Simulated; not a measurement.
# RbSrCl3: the cost of one run

Program: an electronic-structure code. Level of theory: DFT PBE, scalar-relativistic, plane waves, PAW. These are calculated values, not measurements.

13 further runs of the same task are left out: 13 set aside as unsound or not needed.

## (1) The system as given

The structure is cubic, space group Pm-3m (No. 221). The conventional cell has a = 5.696 Å, b = 5.696 Å, c = 5.696 Å, α = 90.00°, β = 90.00°, γ = 90.00°. Around Rb (site symmetry m-3m) lie 12 Cl at 4.03 Å. Sr (site symmetry m-3m) has 6 Cl at 2.85 Å as nearest neighbours. Cl (site symmetry 4/mmm) has 2 Sr at 2.85 Å and 4 Rb at 4.03 Å as nearest neighbours.

Coordinates:

```
CELL_PARAMETERS angstrom
5.69630 0.00000 0.00000
0.00000 5.69630 0.00000
0.00000 0.00000 5.69630
ATOMIC_POSITIONS crystal
Rb 0.50000 0.50000 0.50000
Sr 0.00000 0.00000 0.00000
Cl 0.50000 0.00000 0.00000
Cl 0.00000 0.50000 0.00000
Cl 0.00000 0.00000 0.50000
```

The structure comes from the Materials Project (structure only).

## (6) The grid

The energy is mapped over volume and the cell's shape.

- volume per atom: 7 values from 31.05 to 42.88 Å³
- length along [111] over the lengths across it, relative to the cubic cell: 7 values from 0.834 to 1.200

Nothing else is relaxed (symmetry fixes all fractional coordinates). Energies count from the relaxed crystal. Points are written as (first, second).

(The set-up runs are not shown.)

## (7) Grid point (31.05 Å³, 0.941)

input.yaml reads:

```yaml
crystal:
  lattice:
    - [5.3768733368, -0.1076800651, -0.1076800651]
    - [-0.1076800651, 5.3768733368, -0.1076800651]
    - [-0.1076800651, -0.1076800651, 5.3768733368]
  atoms:
    - { symbol: Rb, position: [0.5, 0.5, 0.5] }
    - { symbol: Sr, position: [0.0, 0.0, 0.0] }
    - { symbol: Cl, position: [0.5, 0.0, 0.0] }
    - { symbol: Cl, position: [0.0, 0.5, 0.0] }
    - { symbol: Cl, position: [0.0, 0.0, 0.5] }
basis:
  ecutwfc: 420
kpoints:
  mp_grid: { grid: [6, 6, 6] }
hamiltonian:
  xc: pbe
scf:
  occupations: { method: gaussian, width: 0.05 }
output:
  forces: true
  stress: true
  eigenvalues: true
```

Command:

```console
$ dft run input.yaml --threads 1 --pin off --max-ram 2048MiB --backend cpu --events-out ev --progress --plain --runs-dir out
```

What time and memory should one allow on 1 thread of Arm Neoverse V2, shared host?

About 5.5 s, with a peak of 0.4 GiB.
